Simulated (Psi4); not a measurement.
# GaSiH7O (SMILES [SiH3][OH+][GaH3-]): PBE0/6-31G(d) (spherical functions)

What is the vertical ionisation energy of GaSiH7O at PBE0/6-31G* (spherical functions)? 

The results are computed with Psi4 1.11.

6 further runs of the same task are left out: 5 that didn't finish, 1 set aside as unsound or not needed. Runs told in other sessions of the task aren't counted.

### 1 The system as given

GaSiH7O has 10 atoms, charge 0, and is taken as a singlet. SMILES: `[SiH3][OH+][GaH3-]`. The coordinates come from a PBE0-D4/def2-TZVP relaxation.

Bond lengths: Si1–O2 1.685 Å, O2–Ga3 2.176 Å, Si1–H4 1.485 Å, Si1–H5 1.480 Å, Si1–H6 1.475 Å, O2–H7 0.960 Å, Ga3–H8 1.571 Å, Ga3–H9 1.583 Å, Ga3–H10 1.578 Å. Some angles: Si1–O2–Ga3 118.1°, Si1–O2–H7 117.7°, Ga3–O2–H7 112.1°, O2–Si1–H4 106.7°, O2–Si1–H5 110.5°, O2–Si1–H6 105.9°, O2–Ga3–H8 100.1°, O2–Ga3–H9 92.2°, O2–Ga3–H10 95.6°, H4–Si1–H5 110.0°.

### 2 Energy and gradient at PBE0/6-31G(d) (spherical functions)

Contents of calc.dat:

```
memory 2200 MB

molecule {
  0 1
  Si
  O 1 r2
  Ga 2 r3 1 a3
  H 1 r4 2 a4 3 d4
  H 1 r5 4 a5 2 d5
  H 1 r6 5 a6 4 d6
  H 2 r7 1 a7 6 d7
  H 3 r8 2 a8 7 d8
  H 3 r9 8 a9 2 d9
  H 3 r10 8 a10 9 d10

  r2 = 1.685497
  r3 = 2.176108
  a3 = 118.05296
  r4 = 1.484657
  a4 = 106.72622
  d4 = -179.80058
  r5 = 1.479904
  a5 = 109.95331
  d5 = 119.88182
  r6 = 1.474754
  a6 = 111.98742
  d6 = -124.69543
  r7 = 0.960275
  a7 = 117.65245
  d7 = 159.7671
  r8 = 1.57141
  a8 = 100.05588
  d8 = -100.06767
  r9 = 1.582853
  a9 = 118.89619
  d9 = 98.21709
  r10 = 1.578095
  a10 = 119.62106
  d10 = 159.35152
  units angstrom
  symmetry c1
  no_reorient
  no_com
}

set puream true
set e_convergence 1e-09
set d_convergence 1e-08
set scf_type pk
set dft_radial_points 99
set dft_spherical_points 590

result = gradient('pbe0/6-31G*')
print_variables()
```

On the command line:

```bash
$ psi4 -n 1 calc.dat calc.out
```

calc.out (excerpt; [...] marks lines left out):

```text
[...]
  Running in c1 symmetry.
[...]
  Nuclear repulsion =  256.165784262817851
[...]
  Multiplicity = 1
[...]
  Nalpha       = 30
  Nbeta        = 30
[...]
    Number of basis functions: 78
[...]
   @RKS iter   1: -2290.97980069445475   -1.78949e+00   3.79232e-02 DIIS/ADIIS
[...]
   @RKS iter  12: -2293.00922895474787   -9.09495e-13   2.13641e-09 DIIS
[...]
    Orbital Energies [Eh]
    ---------------------
    Doubly Occupied:
       1A   -372.868720     2A    -66.291844     3A    -46.046577
       4A    -40.763611     5A    -40.760792     6A    -40.760671
       7A    -19.280670     8A     -5.550188     9A     -5.375166
      10A     -3.820550    11A     -3.812596    12A     -3.812232
      13A     -3.710645    14A     -3.707359    15A     -3.706938
      16A     -1.088210    17A     -0.827822    18A     -0.822978
      19A     -0.822575    20A     -0.819395    21A     -0.819246
      22A     -0.627591    23A     -0.538200    24A     -0.482366
      25A     -0.434175    26A     -0.399223    27A     -0.375092
      28A     -0.355439    29A     -0.287647    30A     -0.283027
[...]
  @RKS Final Energy: -2293.00922895474787
   => Energetics <=
    Nuclear Repulsion Energy =            256.1657842628178514
    One-Electron Energy =               -3703.2476740777497071
    Two-Electron Energy =                1234.6421182898743609
    DFT Exchange-Correlation Energy =     -80.5694574296902744
    Empirical Dispersion Energy =           0.0000000000000000
    VV10 Nonlocal Energy =                  0.0000000000000000
    Total Energy =                      -2293.0092289547478686
[...]
 Multipole Moments:
 ------------------------------------------------------------------------------------
     Multipole            Electronic (a.u.)      Nuclear  (a.u.)        Total (a.u.)
 ------------------------------------------------------------------------------------
 L = 1.  Multiply by 2.5417464519 to convert [e a0] to [Debye]
 Dipole X            :          0.1987590           -0.5210795           -0.3223205
 Dipole Y            :         -6.1954366            7.4401517            1.2447151
 Dipole Z            :          8.5264939           -9.2804123           -0.7539185
 Magnitude           :                                                    1.4905030
[...]
  -Total Gradient:
     Atom            X                  Y                   Z
    ------   -----------------  -----------------  -----------------
       1        0.000426823111     0.001024675565     0.007040430896
       2       -0.004461141679     0.003289657677    -0.006950321398
       3        0.000046424625    -0.000779118875     0.001022238827
       4       -0.000010660264    -0.001149819331     0.000760740146
       5        0.000911324937     0.000210966074     0.001396129785
       6       -0.000792857773     0.000140298244     0.000733416596
       7        0.003746878163    -0.003641253637    -0.002981425629
       8       -0.001286794532    -0.000024644373    -0.000939618453
       9        0.000090698533     0.001096439154     0.000768989360
      10        0.001343126370    -0.000169292003    -0.000859335228
[...]
```

It took 20 s on 1 thread of AMD EPYC 9R45 (Zen 5), shared host; peak memory 1.3 GiB.

### 3 The doublet cation at the same level

Contents of job.json:

```json
{
 "schema_name": "qcschema_input",
 "schema_version": 1,
 "molecule": {
  "schema_name": "qcschema_molecule",
  "schema_version": 2,
  "symbols": ["Si", "O", "Ga", "H", "H", "H", "H", "H", "H", "H"],
  "geometry": [-0.91595025, 1.28520274, -2.43642389, -1.45924651, -0.441629, 0.1842483, 1.66692741, -1.04123909, 2.78772398, -3.33933503, 1.39839733, -3.84559266, 1.05068773, 0.07691185, -4.01547904, -0.13152494, 3.80439663, -1.53918193, -2.50180842, -1.91769407, 0.01908623, 0.57939003, 0.27703385, 5.21621102, 3.56326758, 0.47904557, 1.04426266, 1.64462865, -4.01680185, 2.59062554],
  "molecular_charge": 1,
  "molecular_multiplicity": 2,
  "fix_symmetry": "c1",
  "fix_com": true,
  "fix_orientation": true
 },
 "driver": "gradient",
 "model": {
  "method": "pbe0",
  "basis": "6-31G*"
 },
 "keywords": {
  "reference": "uks",
  "puream": true,
  "e_convergence": 1e-09,
  "d_convergence": 1e-08,
  "scf_type": "pk",
  "dft_radial_points": 99,
  "dft_spherical_points": 590,
  "maxiter": 100,
  "scf_properties": ["MULLIKEN_CHARGES", "MAYER_INDICES", "LOWDIN_CHARGES"]
 }
}
```

On the command line:

```bash
$ psi4 --qcschema job.json -n 1 --memory 2200MB
```

stdout (excerpt; [...] marks lines left out):

```text
[...]
  Running in c1 symmetry.
[...]
  Nuclear repulsion =  256.165787704500872
[...]
  Multiplicity = 2
[...]
  Nalpha       = 30
  Nbeta        = 29
[...]
    Number of basis functions: 78
[...]
   @UKS iter   1: -2290.54435622112760   -1.35405e+00   3.78461e-02 ADIIS/DIIS
[...]
   @UKS iter  21: -2292.63989005648727   -2.72848e-12   6.06621e-09 DIIS
[...]
   @S^2 Observed:                7.607047650E-01
[...]
  @UKS Final Energy: -2292.63989005648727
   => Energetics <=
    Nuclear Repulsion Energy =            256.1657877045008718
    One-Electron Energy =               -3689.5462397550491005
    Two-Electron Energy =                1221.0753776680508054
    DFT Exchange-Correlation Energy =     -80.3348156739897092
    Empirical Dispersion Energy =           0.0000000000000000
    VV10 Nonlocal Energy =                  0.0000000000000000
    Total Energy =                      -2292.6398900564872747
  UHF NO Occupations:
  HONO-2 :   28  A 1.9990127
  HONO-1 :   29  A 1.9958063
[...]
  -Total Gradient:
     Atom            X                  Y                   Z
    ------   -----------------  -----------------  -----------------
       1        0.005095763604    -0.021207489862     0.037785271989
       2       -0.021657343421     0.011097621646    -0.036350002119
       3       -0.002727287973     0.020063619855     0.052748428029
       4       -0.001236992683     0.001260736661    -0.002982332718
       5       -0.001471526377     0.001927293016    -0.002915474887
       6       -0.002080407883     0.000464438536    -0.004198316868
       7        0.009770895680     0.008816841720     0.001344025262
       8        0.006888807473    -0.011934630029    -0.024092687446
       9       -0.001009299096    -0.015753246051    -0.007629468939
      10        0.008427094831     0.005281207421    -0.013709804365
[...]
```

It took 40 s on 1 thread of AMD EPYC 9R45 (Zen 5), shared host; peak memory 1.3 GiB.

### 4 What came out

Level: PBE0/6-31G* (spherical functions).

| quantity | value |
| --- | --- |
| singlet GaSiH7O: total energy | -2293.00923 Eh |
| singlet GaSiH7O: dipole moment | 3.79 D |
| singlet GaSiH7O: HOMO energy | -7.70 eV |
| singlet GaSiH7O: LUMO energy | -0.68 eV |
| singlet GaSiH7O: HOMO–LUMO gap | 7.02 eV |
| singlet GaSiH7O: largest force on an atom | 0.457 eV/Å |
| doublet cation: total energy | -2292.63989 Eh |
| doublet cation: HOMO energy (highest over α and β) | -13.80 eV |
| doublet cation: LUMO energy (lowest over α and β) | -12.29 eV |
| doublet cation: ⟨S²⟩ | 0.761 |
| doublet cation: largest force on an atom | 2.905 eV/Å |
| vertical ionisation energy (to the doublet cation) | 10.050 eV |

In words: Removing an electron at fixed nuclei costs 10.05 eV (970 kJ/mol). The largest force (singlet GaSiH7O) is 0.46 eV/Å: the shape isn't a stationary point for this species at this level. −ε(HOMO) before ionisation, 7.70 eV, is 2.35 eV below this ionisation energy. With no_com the log's rotational constants are taken about the origin, not the centre of mass, so they aren't the molecule's. Mulliken charges (doublet cation) run from -0.73 on O2 to +0.58 on Si1; they depend strongly on the basis.
